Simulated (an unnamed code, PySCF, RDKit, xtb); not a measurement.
# Which structure has the formula CH4BeGeSi?, part 2 of 2

Given the formula CH4BeGeSi and nothing else, which arrangement of the atoms is the most stable in the gas at 298.15 K, and what are its properties?

xtb, the unnamed code and PySCF; isolated molecules.

### Step 11. c178 at CCSD(T)/def2-TZVP

Contents of input.yaml:

```yaml
crystal:
  periodic: [false, false, false]
  atoms:
    - {symbol: C, position_ang: [0.253312, 0.215784, 0.428192]}
    - {symbol: Be, position_ang: [-0.920282, 1.190864, -0.184583]}
    - {symbol: Ge, position_ang: [0.025581, -1.802884, 0.339647]}
    - {symbol: Si, position_ang: [1.819271, -0.331588, -0.558219]}
    - {symbol: H, position_ang: [-1.877176, 1.967562, -0.686532]}
    - {symbol: H, position_ang: [0.804907, -1.477680, -1.318188]}
    - {symbol: H, position_ang: [1.878453, -1.752747, 0.402333]}
    - {symbol: H, position_ang: [0.516716, 0.522868, 1.459001]}
basis:
  gaussian:
    orbitals: def2-TZVP
correlation:
  method: ccsd_t
  frozen_orbitals: {Be: 0, C: 1, Si: 5, Ge: 9, H: 0}
```

Command:

```
$ dft run input.yaml --threads 2 --pin off --max-ram 4350MiB --events-out events.jsonl --progress --plain --runs-dir runs
```

Log (excerpt; [...] marks lines left out):

```text
Warning: RAYON_NUM_THREADS=2 ignored (pool sized by the plan → 2); use --threads N
Functional definition: HF
  name "HF"
[...]
1099 factors; integrals over basis functions are off by at most 1.4e-3 eV
[...]
mean field -65826.48831658 eV, -2419.0788268381 hartree, gradient 2.0e-6 eV, S^2 0.000000; 0 other end points of the search recorded, 0 dependent functions left out
15 core orbitals not correlated, not the lowest: weight in the atoms' cores, before any rotation towards them, 1.000 or more for the frozen orbitals, at most 0.000 for the correlated occupied ones
reference -65826.48831658 eV, -2419.0788268381 hartree; 15, 15 occupied and 129, 129 virtual orbitals, 1099 factors
second order -16.05031840 eV of doubles, -0.00000000 eV of singles
cycle   1  -16.37907461 eV  change   -3.3e-1 eV  update   1.2e-1
[...]
cycle   9  -17.03258899 eV  change   -1.4e-6 eV  update   3.1e-5
perturbative correction -0.79626347 eV, -0.0292621427 hartree
Total energy: -65844.31716904 eV, -2419.7340250811 hartree
```

Run time: 32 s. Hardware: 2 threads of Arm Neoverse V2, shared host; peak memory 1.2 GiB.

### Step 12. Putting it together

Energies in kcal/mol from c298a; G adds the thermal terms to the CCSD(T)/def2-TZVP energy.

```tsv
label	SMILES	spin	B3LYP-D3(BJ)/def2-SVP	HF/def2-TZVP	MP2/def2-TZVP	CCSD(T)/def2-TZVP	G	share at equilibrium	T1
c298a	[BeH]1[CH]2[Ge][SiH2]12 ‡	singlet	0.0	0.0	0.0	0.0	0.0	100.0 %	0.016
c178	[BeH][CH]1[Si]2[H][Ge]1[H]2 ‡	singlet	4.3	6.8	7.5	6.4	5.3	< 0.1 %	0.016
c703a	[BeH]1[CH2][Ge][SiH]1 ‡	singlet	4.7	11.5	6.4	6.0	6.6	< 0.1 %	0.015
c039ar	[CH2]1[Be]2[Ge][SiH2]12 ‡	singlet	5.9	3.6	7.3	5.6	7.4	< 0.1 %	0.014
```

‡ marks the bonded skeleton alone, with all bonds drawn single: no Lewis structure was assigned that passes a check against the bond lengths.

Lowest found: c298a, `[BeH]1[CH]2[Ge][SiH2]12` ‡, a singlet of point group C1. Bond lengths: C1–Be2 1.713 Å, C1–Ge3 1.928 Å, C1–Si4 1.913 Å, Ge3–Si4 2.408 Å, Be2–H5 1.332 Å, C1–H6 1.100 Å, Si4–H7 1.492 Å, Si4–H8 1.543 Å. Some angles: Be2–C1–Ge3 123.4°, Be2–C1–Si4 78.7°, Ge3–C1–Si4 77.7°, C1–Ge3–Si4 50.9°, C1–Si4–Ge3 51.5°, C1–Be2–H5 155.8°, Be2–C1–H6 107.7°, Ge3–C1–H6 122.4°, Si4–C1–H6 141.7°, C1–Si4–H7 122.4°.

```xyz
8

C    -1.3561    0.1930   -0.1851
Be   -1.3904   -0.0960    1.5033
Ge   -2.7227   -0.4263   -1.3962
Si   -1.1264   -1.7050   -0.1245
H    -1.4186    0.2380    2.7929
H    -0.7975    1.1250   -0.3542
H     0.1893   -2.3607   -0.3820
H    -1.3623   -1.8388    1.3943
```

‡ marks the bonded skeleton alone, with all bonds drawn single: no Lewis structure was assigned that passes a check against the bond lengths.

### Step 13. Density, orbitals and dipole (PBE0/def2-TZVPD)

Contents of input.yaml:

```yaml
basis:
  gaussian:
    orbitals: def2-TZVPD
crystal:
  periodic: [false, false, false]
  atoms:
    - symbol: C
      position_ang: [-1.356126, 0.193038, -0.185108]
    - symbol: Be
      position_ang: [-1.390398, -0.096008, 1.503258]
    - symbol: Ge
      position_ang: [-2.722711, -0.426291, -1.396190]
    - symbol: Si
      position_ang: [-1.126351, -1.705007, -0.124463]
    - symbol: H
      position_ang: [-1.418639, 0.237996, 2.792899]
    - symbol: H
      position_ang: [-0.797509, 1.124959, -0.354230]
    - symbol: H
      position_ang: [0.189293, -2.360744, -0.381995]
    - symbol: H
      position_ang: [-1.362307, -1.838759, 1.394334]
total_charge: 0
hamiltonian:
  xc: {name: PBE0}
output: {forces: true, orbitals: {seedname: orbitals}}
```

Command:

```
$ dft run input.yaml --threads 2 --pin off --max-ram 4350MiB --events-out events.jsonl --progress --plain --runs-dir runs
```

Log (excerpt; [...] marks lines left out):

```text
Warning: RAYON_NUM_THREADS=2 ignored (pool sized by the plan → 2); use --threads N
Functional definition: PBE0
  name "PBE0"
[...]
1257 factors; their error is unknown
[...]
mean field -65886.01728413 eV, -2421.2664760453 hartree, gradient 2.1e-5 eV, S^2 0.000000; 0 other end points of the search recorded, 0 dependent functions left out
[...]
reference -65886.01732219 eV, -2421.2664774439 hartree; 30, 30 occupied and 162, 162 virtual orbitals, 1257 factors
[...]
Atom 3 at    -1.126351    -1.705007    -0.124463 Å, force    -0.143150     0.545363    -0.001412 eV/Å
Atom 4 at    -1.418639     0.237996     2.792899 Å, force    -0.001645     0.056311     0.128587 eV/Å
Atom 5 at    -0.797509     1.124959    -0.354230 Å, force    -0.169084    -0.293025     0.061644 eV/Å
Atom 6 at     0.189293    -2.360744    -0.381995 Å, force    -0.079435     0.015148     0.010637 eV/Å
Atom 7 at    -1.362307    -1.838759     1.394334 Å, force    -0.001618    -0.010416     0.012308 eV/Å
Dipole moment:     0.026575    -0.063997    -0.374037 e Å
```

Wall time 6 s (2 threads of Arm Neoverse V2, shared host).

### Step 14. Frequencies after a tight-binding relaxation (GFN2-xTB)

Contents of start.xyz:

```xyz
8
c298a
C     -1.356126     0.193038    -0.185108
Be    -1.390398    -0.096008     1.503258
Ge    -2.722711    -0.426291    -1.396190
Si    -1.126351    -1.705007    -0.124463
H     -1.418639     0.237996     2.792899
H     -0.797509     1.124959    -0.354230
H      0.189293    -2.360744    -0.381995
H     -1.362307    -1.838759     1.394334
```

Command:

```
$ xtb start.xyz --gfn 2 --ohess tight
```

Log (excerpt; [...] marks lines left out):

```text
[...]
         ::                     SUMMARY                     ::
         :::::::::::::::::::::::::::::::::::::::::::::::::::::
         :: total energy              -8.443852485447 Eh    ::
         :: gradient norm              0.000098881695 Eh/a0 ::
         :: HOMO-LUMO gap              1.232603199215 eV    ::
         ::.................................................::
         :: SCC energy                -8.521844302100 Eh    ::
         :: -> isotropic ES           -0.026889406354 Eh    ::
         :: -> anisotropic ES          0.004277988303 Eh    ::
         :: -> anisotropic XC         -0.006392709260 Eh    ::
         :: -> dispersion             -0.005924166237 Eh    ::
         :: repulsion energy           0.077991816654 Eh    ::
         :: add. restraining           0.000000000000 Eh    ::
         :: total charge              -0.000000000000 e     ::
         :::::::::::::::::::::::::::::::::::::::::::::::::::::
[...]
          | TOTAL ENERGY               -8.443852485431 Eh   |
          | TOTAL ENTHALPY             -8.398788077515 Eh   |
          | TOTAL FREE ENERGY          -8.437879523683 Eh   |
          | GRADIENT NORM               0.000098744417 Eh/α |
[...]
```

### Step 15. Electronic excitations (TD-PBE0/def2-SVPD)

An in-house driver calls PySCF's response routines at TD-PBE0/def2-SVPD; it has no typed input.

Log:

```text
coarse grid: 33984 points
cycle   1  E = -2420.7721171819  dE = -2.874e-01  |g| = 5.565e-01  |ddm| = 3.518e+00
cycle   2  E = -2420.4919744879  dE =  2.801e-01  |g| = 1.068e+00  |ddm| = 1.796e+00
cycle   3  E = -2420.8441673335  dE = -3.522e-01  |g| = 1.156e-01  |ddm| = 1.273e+00
cycle   4  E = -2420.8487523795  dE = -4.585e-03  |g| = 3.513e-02  |ddm| = 2.088e-01
cycle   5  E = -2420.8490167195  dE = -2.643e-04  |g| = 5.408e-03  |ddm| = 4.306e-02
cycle   6  E = -2420.8490268580  dE = -1.014e-05  |g| = 1.523e-03  |ddm| = 1.272e-02
cycle   7  E = -2420.8490277593  dE = -9.013e-07  |g| = 2.951e-04  |ddm| = 2.956e-03
final grid: 68688 points
cycle   8  E = -2420.8490411325  dE = -1.479e-08  |g| = 3.583e-04  |ddm| = 2.870e-03
cycle   9  E = -2420.8490410917  dE =  4.076e-08  |g| = 5.090e-04  |ddm| = 1.298e-03
cycle  10  E = -2420.8490411741  dE = -8.240e-08  |g| = 8.250e-05  |ddm| = 7.869e-04
cycle  11  E = -2420.8490411764  dE = -2.272e-09  |g| = 1.364e-05  |ddm| = 1.186e-04
cycle  12  E = -2420.8490411764  dE = -6.321e-11  |g| = 4.838e-06  |ddm| = 2.793e-05
converged SCF energy = -2420.8490411764

Static polarisability (au): isotropic 93.197, principal 71.315 91.849 116.427

Singlet excitations
state   eV       nm        f      main configurations
  1   2.8896    429.1   0.00458   H->L 0.96
  2   3.6103    343.4   0.01256   H-1->L 0.97
  3   4.5564    272.1   0.01467   H-2->L 0.84, H->L+1 0.08
  4   4.8792    254.1   0.02537   H->L+2 0.67, H->L+1 0.25
  5   4.9635    249.8   0.02251   H-3->L 0.73, H->L+2 0.09, H->L+1 0.09
  6   4.9950    248.2   0.15400   H->L+1 0.44, H-3->L 0.23, H->L+2 0.16
  7   5.3391    232.2   0.00844   H-1->L+1 0.82
  8   5.6472    219.5   0.01739   H->L+3 0.91

Triplet excitations (Tamm-Dancoff, eV): 2.2333 2.8320 3.4766
```

The roots found:

```tsv
excited state	energy (eV)	strength
1	2.890	0.0046
2	3.610	0.0126
3	4.556	0.0147
4	4.879	0.0254
5	4.963	0.0225
6	4.995	0.1540
7	5.339	0.0084
8	5.647	0.0174
```

### Step 16. NMR shieldings (GIAO PBE0/pcSseg-1)

An in-house driver calls PySCF's response routines at GIAO PBE0/pcSseg-1; it has no typed input.

Log:

```text
coarse grid: 33984 points
cycle   1  E = -2420.8929725663  dE = -3.354e-01  |g| = 9.285e-01  |ddm| = 2.882e+00
cycle   2  E = -2420.5558718657  dE =  3.371e-01  |g| = 1.354e+00  |ddm| = 1.724e+00
cycle   3  E = -2420.9607624219  dE = -4.049e-01  |g| = 3.193e-01  |ddm| = 1.529e+00
cycle   4  E = -2420.9945270205  dE = -3.376e-02  |g| = 6.513e-02  |ddm| = 4.404e-01
cycle   5  E = -2420.9950359076  dE = -5.089e-04  |g| = 2.574e-02  |ddm| = 8.515e-02
cycle   6  E = -2420.9952200781  dE = -1.842e-04  |g| = 6.261e-03  |ddm| = 4.810e-02
cycle   7  E = -2420.9952358914  dE = -1.581e-05  |g| = 1.571e-03  |ddm| = 1.377e-02
cycle   8  E = -2420.9952368251  dE = -9.337e-07  |g| = 2.819e-04  |ddm| = 2.770e-03
final grid: 68688 points
cycle   9  E = -2420.9952666848  dE = -9.763e-09  |g| = 3.369e-04  |ddm| = 1.146e-03
cycle  10  E = -2420.9952666532  dE =  3.156e-08  |g| = 4.733e-04  |ddm| = 9.162e-04
cycle  11  E = -2420.9952667162  dE = -6.294e-08  |g| = 8.293e-05  |ddm| = 5.682e-04
cycle  12  E = -2420.9952667183  dE = -2.162e-09  |g| = 1.159e-05  |ddm| = 1.042e-04
cycle  13  E = -2420.9952667184  dE = -4.775e-11  |g| = 4.375e-06  |ddm| = 2.251e-05
converged SCF energy = -2420.9952667184

GIAO shielding tensors (ppm)
atom      isotropic    diamagn.    paramagn.     s11        s22        s33       span
  0 C       56.261     266.020    -209.759   -175.334    105.138    238.978    414.311
  1 Be     102.168     146.606     -44.439     72.710    100.894    132.899     60.189
  2 Ge     666.240    2755.564   -2089.325   -680.478    357.206   2321.991   3002.470
  3 Si     494.158     880.524    -386.366    350.231    435.195    697.049    346.818
  4 H       27.608      28.269      -0.662     25.390     26.069     31.364      5.975
  5 H       23.285      32.592      -9.307     14.853     23.514     31.487     16.634
  6 H       27.888      28.569      -0.681     22.406     24.231     37.026     14.620
  7 H       27.910      28.204      -0.294     23.665     26.425     33.640      9.974
```

Isotropic shieldings (absolute, not shifts):

```tsv
atoms	shielding (ppm)
C1	56.3
Be2	102.2
Ge3	666.2
Si4	494.2
H5	27.61
H6	23.28
H7	27.89
H8	27.91
```

### Step 17. The cation at the same geometry (PBE0/def2-TZVPD)

Edit input.yaml of step 13 so:

```diff
@@ -1,4 +1 @@
-basis:
-  gaussian:
-    orbitals: def2-TZVPD
 crystal:
@@ -22,5 +19,10 @@
       position_ang: [-1.362307, -1.838759, 1.394334]
-total_charge: 0
+basis:
+  gaussian:
+    orbitals: def2-TZVPD
+total_charge: 1
+magnetization:
+  spin_polarized: true
+  initial_magnetization: 1
 hamiltonian:
-  xc: {name: PBE0}
-output: {forces: true, orbitals: {seedname: orbitals}}
+  xc: pbe0
```

Command:

```
$ dft run input.yaml --threads 2 --pin off --max-ram 4350MiB --events-out events.jsonl --progress --plain --runs-dir runs
```

Log (excerpt; [...] marks lines left out):

```text
Warning: RAYON_NUM_THREADS=2 ignored (pool sized by the plan → 2); use --threads N
Functional definition: PBE0
  name "PBE0"
[...]
1257 factors; their error is unknown
[...]
mean field -65877.44414294 eV, -2420.9514189177 hartree, gradient 3.0e-5 eV, S^2 0.760196; 4 other end points of the search recorded, 0 dependent functions left out
reference -65877.44417861 eV, -2420.9514202284 hartree; 30, 29 occupied and 162, 163 virtual orbitals, 1257 factors
Total energy: -65877.44417861 eV, -2420.9514202284 hartree
```

Run time: 13 s. Hardware: 2 threads of Arm Neoverse V2, shared host; peak memory 0.67 GiB.

Difference from the parent: 8.57 eV.

### Step 18. The anion at the same geometry (PBE0/def2-TZVPD)

Contents of input.yaml:

```yaml
crystal:
  periodic: [false, false, false]
  atoms:
    - {symbol: C, position_ang: [-1.356126, 0.193038, -0.185108]}
    - {symbol: Be, position_ang: [-1.390398, -0.096008, 1.503258]}
    - {symbol: Ge, position_ang: [-2.722711, -0.426291, -1.396190]}
    - {symbol: Si, position_ang: [-1.126351, -1.705007, -0.124463]}
    - {symbol: H, position_ang: [-1.418639, 0.237996, 2.792899]}
    - {symbol: H, position_ang: [-0.797509, 1.124959, -0.354230]}
    - {symbol: H, position_ang: [0.189293, -2.360744, -0.381995]}
    - {symbol: H, position_ang: [-1.362307, -1.838759, 1.394334]}
basis:
  gaussian: {orbitals: def2-TZVPD}
hamiltonian: {xc: {name: PBE0}}
scf: {lower_state_search: off}
magnetization: {spin_polarized: true, initial_magnetization: 1}
total_charge: -1
```

Command:

```
$ dft run input.yaml --threads 2 --pin off --max-ram 4350MiB --events-out events.jsonl --progress --plain --runs-dir runs
```

Log (excerpt; [...] marks lines left out):

```text
Warning: RAYON_NUM_THREADS=2 ignored (pool sized by the plan → 2); use --threads N
Functional definition: PBE0
  name "PBE0"
[...]
1257 factors; their error is unknown
[...]
mean field -65886.95906024 eV, -2421.3010856790 hartree, gradient 6.3e-6 eV, S^2 0.756324; 0 other end points of the search recorded, 0 dependent functions left out
reference -65886.95910710 eV, -2421.3010874009 hartree; 31, 30 occupied and 161, 162 virtual orbitals, 1257 factors
Total energy: -65886.95910710 eV, -2421.3010874009 hartree
Checks for a lower state left out: stability, starts, cluster_reference, orbital_swaps, neighbouring_geometries, increment
```

Wall time 5.1 s (2 threads of Arm Neoverse V2, shared host); peak memory 0.6 GiB.

Parent less the species with the added electron: 0.94 eV.

### Step 19. The triplet at the same geometry (PBE0/def2-TZVPD)

Edit input.yaml of step 18 so:

```diff
@@ -13,5 +13,3 @@
   gaussian: {orbitals: def2-TZVPD}
+magnetization: {spin_polarized: true, initial_magnetization: 2}
 hamiltonian: {xc: {name: PBE0}}
-scf: {lower_state_search: off}
-magnetization: {spin_polarized: true, initial_magnetization: 1}
-total_charge: -1
```

Command:

```
$ dft run input.yaml --threads 2 --pin off --max-ram 4350MiB --events-out events.jsonl --progress --plain --runs-dir runs
```

Log (excerpt; [...] marks lines left out):

```text
Warning: RAYON_NUM_THREADS=2 ignored (pool sized by the plan → 2); use --threads N
Functional definition: PBE0
  name "PBE0"
[...]
1257 factors; their error is unknown
[...]
mean field -65883.80386594 eV, -2421.1851344270 hartree, gradient 1.9e-5 eV, S^2 2.011198; 6 other end points of the search recorded, 0 dependent functions left out
reference -65883.80390971 eV, -2421.1851360356 hartree; 31, 29 occupied and 161, 163 virtual orbitals, 1257 factors
Total energy: -65883.80390971 eV, -2421.1851360356 hartree
```

Wall time 16 s (2 threads of Arm Neoverse V2, shared host); peak memory 0.68 GiB.

It lies 2.21 eV above the singlet.

### Step 20. Summary of results

The summary covers parts 1 to 2.

| quantity | value |
| --- | --- |
| lowest structure found | [BeH]1[CH]2[Ge][SiH2]12 ‡, singlet, C1 |
| next finalist | [BeH][CH]1[Si]2[H][Ge]1[H]2 ‡, singlet, 5.3 kcal/mol higher in G |
| share at equilibrium, among the finalists | 100.0 % |
| funnel | 69 starts, 47 minima at GFN2-xTB, 20 screening runs, 3 rescued, 4 relaxed, 4 ranked |
| harmonic wavenumbers, lowest and highest (B3LYP-D3(BJ)/def2-SVP) | 161 and 3130 cm⁻¹ |
| rotational constants, same geometry | 0.2556, 0.09267, 0.07467 cm⁻¹ |
| dipole moment (PBE0/def2-TZVPD) | 1.83 D |
| HOMO energy (PBE0/def2-TZVPD) | -6.71 eV |
| LUMO energy (PBE0/def2-TZVPD) | -2.57 eV |
| HOMO–LUMO gap (PBE0/def2-TZVPD) | 4.14 eV |
| lowest excitation (TD-PBE0/def2-SVPD) | 2.89 eV (f = 0.005) |
| strongest of the states computed, same level | 5.00 eV (f = 0.154) |
| lowest triplet excitation, same level, Tamm-Dancoff | 2.23 eV |
| vertical ionisation energy | 8.57 eV |
| vertical electron affinity | 0.94 eV |
| vertical triplet less singlet | +2.21 eV |

In words: `[BeH]1[CH]2[Ge][SiH2]12` ‡ comes out lowest. Among the finalists first place is clear (5.3 kcal/mol); structures outside the list aren't covered. B3LYP-D3(BJ)/def2-SVP, HF/def2-TZVP and MP2/def2-TZVP already put its bonding pattern lowest among the structures in one piece. 3 minima inside the window were never screened. The search is not exhaustive (a finite list of starts, one conformer a finalist), so a lower isomer can't be ruled out. Patterns outside the rules of the enumeration were met only by chance. The lowest isomer need not be the one that is made and kept in a bottle, which depends on barriers.

‡ marks the bonded skeleton alone, with all bonds drawn single: no Lewis structure was assigned that passes a check against the bond lengths.
